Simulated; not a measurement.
# BAs (flat sheet): nanoribbons

The question, for BAs (flat sheet): how edge energy and gap follow a ribbon's edge and width.

Computed with an electronic-structure code (DFT PBEsol, scalar-relativistic, plane waves, PAW, unless a step's input says otherwise).

1 further run of the same task is left out (set aside as unsound or not needed). Runs told in other sessions of the task aren't counted.

### Step 1. The starting structure

The structure is hexagonal, space group P-6m2 (No. 187). The conventional cell has a = 3.362 Å, b = 3.362 Å, c = 23.800 Å, α = 90.00°, β = 90.00°, γ = 120.00°. B (site symmetry -6m2) is surrounded by 3 As at 1.94 Å. Around As (site symmetry -6m2) lie 3 B at 1.94 Å.

As a file:

```cif
data_structure
_symmetry_space_group_name_H-M 'P 1'
_symmetry_Int_Tables_number 1
_cell_length_a 3.3619
_cell_length_b 3.3619
_cell_length_c 23.8000
_cell_angle_alpha 90.000
_cell_angle_beta 90.000
_cell_angle_gamma 120.000
_cell_volume 232.95
loop_
_atom_site_label
_atom_site_type_symbol
_atom_site_fract_x
_atom_site_fract_y
_atom_site_fract_z
_atom_site_occupancy
B1 B 0.33333 0.66667 0.37815 1
As1 As 0.66667 0.33333 0.37815 1
```

This sheet was relaxed beforehand with the same method; its gap on the mesh is 0.75 eV.

### Step 2. Next: the armchair ribbon, N = 6

The ribbon is cut from the relaxed sheet, periodic along c; N counts formula units a period. The edge energy is the mean of both edges over the sheet, -2482.4114 eV an atom.

The cell holds 6 B, 6 As: a = 17.400 Å, b = 9.300 Å, c = 5.823 Å, α = 90.00°, β = 90.00°, γ = 90.00°.

### Step 3. Relaxation

Pressure and volume refer to the whole cell with its vacuum; only the period along c may change.

The input, input.yaml:

```yaml
crystal:
  lattice:
    - [17.4, 0.0, 0.0]
    - [0.0, 9.3, 0.0]
    - [0.0, 0.0, 5.8229193732]
  atoms:
    - { symbol: B, position: [0.7415132232, 0.5, 0.3333333333] }
    - { symbol: B, position: [0.5483026446, 0.5, 0.3333333333] }
    - { symbol: B, position: [0.6449079339, 0.5, 0.8333333333] }
    - { symbol: B, position: [0.3550920661, 0.5, 0.3333333333] }
    - { symbol: B, position: [0.4516973554, 0.5, 0.8333333333] }
    - { symbol: B, position: [0.2584867768, 0.5, 0.8333333333] }
    - { symbol: As, position: [0.6449079339, 0.5, 0.1666666667] }
    - { symbol: As, position: [0.7415132232, 0.5, 0.6666666667] }
    - { symbol: As, position: [0.4516973554, 0.5, 0.1666666667] }
    - { symbol: As, position: [0.5483026446, 0.5, 0.6666666667] }
    - { symbol: As, position: [0.2584867768, 0.5, 0.1666666667] }
    - { symbol: As, position: [0.3550920661, 0.5, 0.6666666667] }
basis:
  ecutwfc: 420
kpoints:
  mp_grid: { grid: [1, 1, 6] }
hamiltonian:
  xc: pbesol
scf:
  occupations: { method: gaussian, width: 0.05 }
output:
  forces: true
  stress: true
  eigenvalues: true
  populations: true
  write_density: true
  write_potential: true
  elf: true
  volumetric_format: npy
relax:
  adjacent_minimum: "off"
  f_tol: 0.02
  max_steps: 45
  cell: { fix: [a, b, alpha, beta, gamma], stress_tol: 0.03 }
```

Run with:

```bash
$ dft run input.yaml --threads 4 --pin off --max-ram 11264MiB --backend cpu --events-out ev --progress --plain --runs-dir out
```

Output, cut to the lines that bear on the results:

```text
Warning: RAYON_NUM_THREADS=4 ignored (pool sized by the plan → 4); use --threads N
[...]
Pseudopotentials: kind: paw
Pseudopotential: B, paw, valence charge 3, recommended cutoff 420 eV (normal), B.paw
Pseudopotential: As, paw, valence charge 15, recommended cutoff 420 eV (normal), As.paw
Functional definition: PBEsol
[...]
Crystal: 12 atoms, lattice volume = 942.265 Å³
Basis set: ecut = 420 eV, 18435 PW (Γ), exchange–correlation on 240×128×80 points (8 copies of the dense FFT grid, shifted against one another)
Bands: 66, of which v1, the nominal top of the filled ones, is band 54 counted from 1 (53 counted from 0)
Symmetry: 4 space group operations
Space group: Pmc21 (ITA 26), of the structure as read, at distance tolerance 9.8e-5 Å
k-points: 4 of 6 (time reversal used)
[...]
SCF iter   1: F=—  HF=-29782.074638 eV  |F-HF|=—  |Δ(HF+E_count)|=         —  Δρ=6.95e-3  dr2=1.18e0  ethr=1.77e-3  ⟨swp⟩=6.8  Hψ=1038  notcnv=0  defer=3
[...]
relax step   1: F+E_penalty+E_count = -29781.93105447 eV  Δ(F+E_penalty+E_count) = +0.000e0 eV  max|allowed force component| = 2.172e0 eV/Å  Δτ_max = 0.0000 Å  P = -0.393 GPa  Ω = 942.265 Å³  fix = [a, b, alpha, beta, gamma]  reactions: a -0.012, b +0.012 GPa  (11 SCF iters, dr2 threshold [...]
relax step   7: F+E_penalty+E_count = -29784.54075795 eV  Δ(F+E_penalty+E_count) = -1.180e-4 eV  max|allowed force component| = 3.134e-1 eV/Å  Δτ_max = 0.0197 Å  P = +0.143 GPa  Ω = 911.072 Å³  energy of the carried Pulay correction = +3.258e-3 eV  fix = [a, b, alpha, beta, gamma]  (6 SCF [...]
relax step   8: F+E_penalty+E_count = -29784.54787959 eV  Δ(F+E_penalty+E_count) = -7.240e-3 eV  max|allowed force component| = 2.832e-2 eV/Å  Δτ_max = 0.0101 Å  P = -0.002 GPa  Ω = 914.283 Å³  energy of the carried Pulay correction = +2.918e-3 eV  fix = [a, b, alpha, beta, gamma]  [...]
```

### Step 4. The log goes on: armchair ribbon, 6 formula units a period

The log, continued:

```text
relax step   9: F+E_penalty+E_count = -29784.54916776 eV  Δ(F+E_penalty+E_count) = -1.288e-3 eV  max|allowed force component| = 1.922e-2 eV/Å  Δτ_max = 0.0141 Å  P = +0.007 GPa  Ω = 911.549 Å³  energy of the carried Pulay correction = +3.208e-3 eV  fix = [a, b, alpha, beta, gamma]  reactions: a +0.008, b +0.015 GPa  (7 SCF iters, dr2 threshold 5.01e-8 eV, accepted)
relax step  10: F+E_penalty+E_count = -29784.54967133 eV  Δ(F+E_penalty+E_count) = -5.036e-4 eV  max|allowed force component| = 8.721e-3 eV/Å  Δτ_max = 0.0098 Å  P = +0.013 GPa  Ω = 909.808 Å³  energy of the carried Pulay correction = +3.393e-3 eV  fix = [a, b, alpha, beta, gamma]  reactions: a +0.014, b +0.015 GPa  (10 SCF iters, accepted)
Initial wavefunctions: pseudopotential atomic-orbital guess (no wavefunctions were taken with the density)
iter 1 solved again at ethr=1.53e-7 eV; its pass at ethr=3.10e-3 eV (dr2=1.65e-4 eV) is discarded
SCF iter   1: F=—  HF=-29784.547049 eV  |F-HF|=—  |Δ(HF+E_count)|=         —  Δρ=2.56e-5  dr2=6.76e-7  ethr=1.53e-7  ⟨swp⟩=4.0  Hψ=1748  notcnv=0
preconditioner: auto → Resta (q_TF=auto, 1.913 Å⁻¹)  ε∞=1.9  [insulator: Δε(μ)=0.862 eV  Ē_g=8.790 eV  σ=0.050 eV  W_gap=1.00  n_scr=108 (ndim 8)  ℏωp=8.5 eV  f_vac=0.692  D(μ)=0.00/eV (n_scr^D=0)  ε∞_Penn≈1.9  vacuum switching on, ρ_ref=5.6e-3 e/Å³]
SCF iter   2: F=—  HF=-29784.547093 eV  |F-HF|=—  |Δ(HF+E_count)|=   4.44e-5  Δρ=1.35e-5  dr2=2.64e-7  ethr=6.26e-10  ⟨swp⟩=2.0  Hψ=478  notcnv=0
SCF iter   3: F=—  HF=-29784.547094 eV  |F-HF|=—  |Δ(HF+E_count)|=   6.74e-7  Δρ=4.37e-6  dr2=7.96e-8  ethr=2.45e-10  ⟨swp⟩=2.0  Hψ=359  notcnv=0
SCF iter   4: F=—  HF=-29784.547094 eV  |F-HF|=—  |Δ(HF+E_count)|=   5.29e-8  Δρ=1.26e-6  dr2=2.31e-8  ethr=7.37e-11  ⟨swp⟩=2.0  Hψ=337  notcnv=0
SCF iter   5: F=—  HF=-29784.547094 eV  |F-HF|=—  |Δ(HF+E_count)|=  8.91e-10  Δρ=3.44e-7  dr2=1.02e-9  ethr=2.14e-11  ⟨swp⟩=2.0  Hψ=300  notcnv=0
SCF iter   6: F=—  HF=-29784.547094 eV  |F-HF|=—  |Δ(HF+E_count)|=  1.35e-10  Δρ=1.12e-7  dr2=5.99e-11  ethr=1.00e-12  ⟨swp⟩=2.0  Hψ=330  notcnv=0
SCF iter   7: F=-29784.547094 eV  HF=-29784.547094 eV  |F-HF|=2.91e-11  |Δ(HF+E_count)|=  1.82e-11  Δρ=3.28e-8  dr2=6.06e-12  ethr=1.00e-12  ⟨swp⟩=8.0  Hψ=1230  notcnv=0
SCF 11 converged in 7 iterations: F = -29784.547094 eV  dr2 = 6.06e-12
relax step  11: F+E_penalty+E_count = -29784.54709387 eV  Δ(F+E_penalty+E_count) = +2.577e-3 eV  max|allowed force component| = 8.855e-3 eV/Å  Δτ_max = 0.0000 Å  P = +0.009 GPa  Ω = 909.808 Å³  fix = [a, b, alpha, beta, gamma]  reactions: a +0.012, b +0.013 GPa  stress off target by 2.10e-3 GPa on what of the cell is left free  SCF on the basis re-selected at this cell (its energy is not comparable with the rows above)  (7 SCF iters)
basis re-selected at this cell: Δ(F+E_penalty+E_count) = +2.577e-3 eV, ΔP = -0.004 GPa vs the last step (what re-selecting the basis moved, of the pressure what is left beyond the Pulay correction that the steps carried, after the strain that the cell walked since its last selection, with what the two solves' SCF thresholds leave and, on support functions, any second-order correction that the steps lacked; it is no measure of the basis error at this ecutwfc). This SCF's stress stands 2.10e-3 GPa from its target on what of the cell is left free (relax.cell.stress_tol is 3.00e-2 GPa) and its largest allowed force component is 8.86e-3 eV/Å (relax.f_tol is 2.00e-2 eV/Å): within both
WARN: The output density's exchange-correlation potential varies sharply where the density is thin. Do not read a vacuum level from v_tot or v_xc, or from such a field of the output density. On a cell that repeats whose density bears no net charge and no dipole along the vacuum's axis use v_es (v_loc + v_h of the components); under efield.dipole_correction with no amplitude use v_es + v_field, which holds any external_charges[].barrier, or the levels of the report's work_function block, which leave it out; under a non-zero efield.amplitude the vacuum is tilted and has no level; on a cell that repeats and bears such a dipole with no correction it is tilted too, and efield.dipole_correction with no amplitude gives each side of its ramp a level where efield: is served; in a cell that repeats whose density bears a net charge (total_charge, or a fill off its count) it is curved and has none; of a slab under crystal.periodic whose density bears no net charge use v_es, which has a level on each side, short of where the two are joined; of another it falls or rises all the way out and has none; of a slab beside external_charges read slab_vacuum_level instead, which it has where they leave it neutral. The grid or the basis barely resolves most such structure, and the values can differ between equally converged runs; as a rule a tighter scf.convergence.dr2_threshold does not remove it. Where the density itself ripples (under the LDA too) a higher basis.ecutwfc lessens it. The files hold the spikes' plane waves up to the density's cutoff. Files: v_tot_of_output_density and the like, and their columns of v_z.tsv (output.write_potential); v_xc_of_output_density and the like, and their columns of v_comp_z.tsv (output.write_potential_components). Measured: with its Gaussian average of σ = 0.25 Å subtracted twice, the exchange-correlation potential is over 0.1 eV at 3460 of the grid points where the equally averaged density (valence and model cores) is under 1e-3 e/Å³, and 0.783 eV at the most among them, at an averaged density of 1.6e-5 e/Å³. The input density's (outcome.potential() and, of a run that writes arrays, v_tot and v_xc) is over 0.1 eV, so measured, at 3460 points of its own thin density, 0.784 eV at the most. See output.write_potential in the manual, Limitations
SCF converged after 7 iterations
Free energy (F): -29784.547094 eV
Harris-Foulkes:  -29784.547094 eV  (|F-HF|=2.91e-11)
Internal energy: -29784.547094 eV  (E = F + TS)
E sigma→0 (E₀):  -29784.547094 eV
Fermi energy:    -1.626233 eV
--- Per-component energies (eV) ---
  E_band       = -2627.046446
  E_kinetic    = 886.936027
  E_local      = -35720.382544  (includes V_loc(G=0)·N_el)
  E_nonlocal   = -3930.778979
  E_hartree    = 17730.029700
  E_xc         = -650.178438
  E_vxc        = -685.682932  (∫ρ·V_xc dr)
  E_paw        = -11215.431291  (= ΣΔE_a)
  E_vpaw       = 1362.802685  (= ΣTr[D̂ρ^β])
  E_aug_tail   = 0.000026  (compensation charges beyond the density's cutoff)
  E_ewald      = 3109.371568
  E_core_change = 5.886838  (= ΣΔE_core)
  E_smearing   = -0.000000  (= −TS)
  E_closure    = 0.000000  (closes the sum)
  Σ components = -29784.547094   (vs F -29784.547094, Δ=0.00e0)
--- Forces (eV/Å), atoms counted from 1 ---
  atom   1  B     -0.00113164     0.00000000     0.00099890
  atom   2  B     -0.00602133     0.00000000    -0.00218479
  atom   3  B     -0.00464435     0.00000000    -0.00077935
  atom   4  B      0.00464435     0.00000000    -0.00077935
  atom   5  B      0.00602133     0.00000000    -0.00218479
  atom   6  B      0.00113164     0.00000000     0.00099890
  atom   7  As     0.00566732     0.00000000    -0.00469869
  atom   8  As     0.00885526     0.00000000     0.00188487
  atom   9  As    -0.00029385     0.00000000     0.00477907
  atom  10  As     0.00029385     0.00000000     0.00477907
  atom  11  As    -0.00885526     0.00000000     0.00188487
  atom  12  As    -0.00566732     0.00000000    -0.00469869
  max |Σ_I F_I| component: 2.97e-8 eV/Å
--- Stress (GPa, compression-positive) ---
        0.012419       0.000000       0.000000
        0.000000       0.012870       0.000000
        0.000000       0.000000       0.002097
  P = ⅓ Tr σ = 0.0091 GPa (0.091 kbar)
--- Band table (eV) ---
  k-point 0: bands = ["-37.7107", "-37.7107", "-37.6877", "-37.6876", "-37.6475", "-37.6475", "-37.6459", "-37.6459", "-37.6261", "-37.6261", "-37.5372", "-37.5355", "-37.5272", "-37.5207", "-37.5147", "-37.5117", "-37.4947", "-37.4939", "-37.4908", "-37.4886", "-37.1107", "-37.1107", "-37.0775", "-37.0775", "-37.0625", "-37.0625", "-37.0462", "-37.0462", "-37.0158", "-37.0158", "-15.9200", "-15.2232", "-13.9871", "-13.4021", "-13.2028", "-13.0774", "-10.2291", "-9.8257", "-8.8186", "-8.7112", "-7.4160", "-6.8400", "-6.8117", "-5.9238", "-5.9026", "-5.4035", "-5.2174", "-5.0708", "-4.3589", "-3.9793", "-3.7837", "-2.7867", "-2.5859", "-2.0562", "-0.9838", "-0.6829", "-0.6172", "-0.1797", "0.0655", "0.7768", "1.4476", "1.7148", "1.9745", "2.0249", "2.2551", "2.4314"]
  k-point 1: bands = ["-37.7108", "-37.7108", "-37.6877", "-37.6877", "-37.6475", "-37.6475", "-37.6459", "-37.6459", "-37.6261", "-37.6261", "-37.5371", "-37.5356", "-37.5269", "-37.5214", "-37.5142", "-37.5118", "-37.4947", "-37.4940", "-37.4906", "-37.4887", "-37.1107", "-37.1107", "-37.0775", "-37.0775", "-37.0625", "-37.0625", "-37.0462", "-37.0462", "-37.0158", "-37.0158", "-15.8150", "-15.1278", "-13.9380", "-13.6322", "-13.3767", "-13.3123", "-9.8611", "-9.7026", "-9.1550", "-8.3723", "-7.1032", "-7.0394", "-6.7353", "-5.8053", "-5.5928", "-5.3081", "-5.2104", "-5.1052", "-4.2523", "-4.1277", "-3.9009", "-3.2185", "-2.7640", "-2.6119", "-0.7210", "-0.5522", "-0.2858", "-0.1844", "0.0541", "0.7916", "1.4581", "1.5023", "1.8377", "1.8844", "1.9636", "2.0467"]
  k-point 2: bands = ["-37.7108", "-37.7108", "-37.6877", "-37.6877", "-37.6475", "-37.6475", "-37.6459", "-37.6459", "-37.6261", "-37.6261", "-37.5367", "-37.5358", "-37.5259", "-37.5229", "-37.5134", "-37.5121", "-37.4946", "-37.4943", "-37.4901", "-37.4891", "-37.1107", "-37.1107", "-37.0775", "-37.0775", "-37.0625", "-37.0625", "-37.0462", "-37.0462", "-37.0158", "-37.0158", "-15.5036", "-14.8493", "-14.3287", "-13.8890", "-13.7490", "-13.4699", "-9.8706", "-9.5889", "-8.6560", "-8.0507", "-7.1145", "-6.7317", "-6.0644", "-5.6994", "-5.4535", "-5.3195", "-4.9982", "-4.7805", "-4.7805", "-4.3239", "-4.0770", "-3.7242", "-3.3882", "-2.9813", "-1.1093", "-0.7163", "-0.3493", "-0.2025", "0.9124", "1.0381", "1.0903", "1.1230", "1.8016", "1.9041", "1.9630", "2.2074"]
  k-point 3: bands = ["-37.7108", "-37.7108", "-37.6878", "-37.6878", "-37.6475", "-37.6475", "-37.6459", "-37.6459", "-37.6261", "-37.6261", "-37.5362", "-37.5362", "-37.5245", "-37.5245", "-37.5126", "-37.5126", "-37.4945", "-37.4945", "-37.4896", "-37.4896", "-37.1107", "-37.1107", "-37.0775", "-37.0775", "-37.0625", "-37.0625", "-37.0462", "-37.0462", "-37.0158", "-37.0158", "-14.9999", "-14.9999", "-14.3994", "-14.3994", "-13.6146", "-13.6146", "-9.8083", "-9.8083", "-8.0836", "-8.0836", "-6.5744", "-6.5744", "-5.8988", "-5.8988", "-5.3753", "-5.3753", "-4.8887", "-4.8887", "-4.5708", "-4.5708", "-4.2004", "-4.2004", "-3.2997", "-3.2997", "-1.1943", "-1.1943", "-0.2602", "-0.2602", "0.9911", "0.9911", "1.2252", "1.2252", "1.8963", "1.8963", "2.5059", "2.5059"]
--- Relaxed structure (10 steps of the walk, 9 accepted, 1 SCFs on fresh bases) ---
  F+E_penalty+E_count = -29784.54709387 eV   max|allowed force component| = 8.855e-3 eV/Å   (the final SCF, on the basis selected at the relaxed cell)
  cell:  # Å, volume = 909.8079 Å³
    - [17.4, 0.0, 0.0]
    - [0.0, 9.3, 0.0]
    - [0.0, 0.0, 5.622345235812047]
  atoms:
    - { symbol: B, position: [0.7118355162303407, 0.5, 0.41139721797671297] }
    - { symbol: B, position: [0.5438431896574033, 0.5, 0.30957615387900694] }
    - { symbol: B, position: [0.6569014548841254, 0.5, 0.7947411750295322] }
    - { symbol: B, position: [0.3430985451158748, 0.5, 0.29474117502953195] }
    - { symbol: B, position: [0.456156810342597, 0.5, 0.809576153879007] }
    - { symbol: B, position: [0.2881644837696594, 0.5, 0.911397217976713] }
    - { symbol: As, position: [0.6419092653244894, 0.5, 0.14505812537209192] }
    - { symbol: As, position: [0.7679162668262507, 0.5, 0.6897836571915481] }
    - { symbol: As, position: [0.4456905958687794, 0.5, 0.14944367055110827] }
    - { symbol: As, position: [0.5543094041312205, 0.5, 0.6494436705511084] }
    - { symbol: As, position: [0.2320837331737494, 0.5, 0.18978365719154797] }
    - { symbol: As, position: [0.3580907346755106, 0.5, 0.645058125372092] }
--- Löwdin populations: 12 sites ---
  site symbol       q [e]
     0      B      3.1442
     1      B      3.4699
     2      B      3.3787
     3      B      3.3787
     4      B      3.4699
     5      B      3.1442
     6     As     14.5113
     7     As     14.7484
     8     As     14.4623
     9     As     14.4623
    10     As     14.7484
    11     As     14.5113
  spilling = 0.005283 (of n_electrons = 108.000000)
```

Wall time 1.9 min (4 threads of Intel Xeon Platinum 8488C (Sapphire Rapids), shared host); peak memory 1.4 GiB.

Relaxation path:

```tsv
step	energy from step 1 (eV/cell)	largest force component (eV/Å)	pressure (GPa)	volume (Å³)
1	0.0000	2.1723	-0.39	942.26
2	-1.3251	1.6811	-0.25	940.80
3	-2.1860	0.9386	-0.26	941.23
4	-2.5272	0.3003	-0.08	937.94
5	-2.5798	0.2479	-0.11	926.39
6	-2.6096	0.2440	-0.09	917.37
7x	-2.6097	0.3134	0.14	911.07
8	-2.6168	0.0283	0.00	914.28
9	-2.6181	0.0192	0.01	911.55
10	-2.6186	0.0087	0.01	909.81
11	-2.6160	0.0089	0.01	909.81
```

Step 1 is the start. Step 11 repeats the geometry before on a plane-wave basis chosen anew for that cell, so the energy can jump there without any move; the table keeps such jumps. 1 step was tried and not accepted (7; marked x where the table lists them).

| input's cell | before | after | change |
| --- | --- | --- | --- |
| a (Å) | 17.400 | 17.400 | +0.0 % |
| b (Å) | 9.300 | 9.300 | +0.0 % |
| c (Å) | 5.823 | 5.622 | -3.4 % |
| volume (Å³/atom) | 78.52 | 75.82 | -3.4 % |

The largest move, 0.68 Å, apart from the change of the cell, is shared by several atoms, B1 among them.

By site:

```tsv
atom	Löwdin electrons
B1	3.14
B2	3.47
B3	3.38
B4	3.38
B5	3.47
B6	3.14
As7	14.51
As8	14.75
As9	14.46
As10	14.46
As11	14.75
As12	14.51
```

The Löwdin counts miss 0.57 of the 108 electrons, which the atomic orbitals do not span, so they are no charges.

Density in a lattice plane of the grid's cell (edges 17.40 and 5.62 Å, at 0.500 of the third edge), which holds B and As.

Values in e/Å³, 6 rows by 12 columns:
```
 0.00  0.00  0.01  0.27  0.69  0.62  0.59  0.37  0.54  0.72  0.13  0.00
 0.00  0.00  0.00  0.05  7.60  0.72  0.78  5.70  0.48 13.57  0.28  0.00
 0.00  0.00  0.01  0.05  0.83  0.17  0.27  0.60  0.23  0.89  0.07  0.00
 0.00  0.00  0.13  0.77  0.55  0.38  0.59  0.62  0.69  0.27  0.01  0.00
 0.00  0.00  0.28 14.00  0.49  5.75  0.78  0.72  7.63  0.05  0.00  0.00
 0.00  0.00  0.06  0.89  0.22  0.58  0.27  0.17  0.79  0.05  0.01  0.00
```
Columns run along the first of these edges and rows up along the second, over one cell in 12 and 6 even steps from the bottom left corner. Atoms in the plane (fractional): B at (0.71, 0.41), B at (0.54, 0.31), B at (0.66, 0.79), B at (0.34, 0.29), B at (0.46, 0.81), B at (0.29, 0.91), As at (0.64, 0.15), As at (0.77, 0.69), As at (0.45, 0.15), As at (0.55, 0.65), As at (0.23, 0.19), As at (0.36, 0.65).

ELF in the same plane.

Ten even steps from '0' (0.00) to '9' (0.88):
```
000014469460856508799610
000000163296814966149610
000143038720487136975100
001699781565806496441000
001694166941869236100000
000157963178402783034100
```
Columns run along the first of these edges and rows up along the second, over one cell in 24 and 6 even steps from the bottom left corner. Atoms in the plane (fractional): B at (0.71, 0.41), B at (0.54, 0.31), B at (0.66, 0.79), B at (0.34, 0.29), B at (0.46, 0.81), B at (0.29, 0.91), As at (0.64, 0.15), As at (0.77, 0.69), As at (0.45, 0.15), As at (0.55, 0.65), As at (0.23, 0.19), As at (0.36, 0.65).

Both are smooth fields of the valence electrons: close to the nuclei they are not physical.

The highest ELF values outside the cores: 0.92 on the B–As line, 0.8 Å from B; 0.90 beside B, off the lines to its neighbours, 0.7 Å from B; 0.89 beside As, off the lines to its neighbours, 1.4 Å from As.

[end of part 1 of 2]
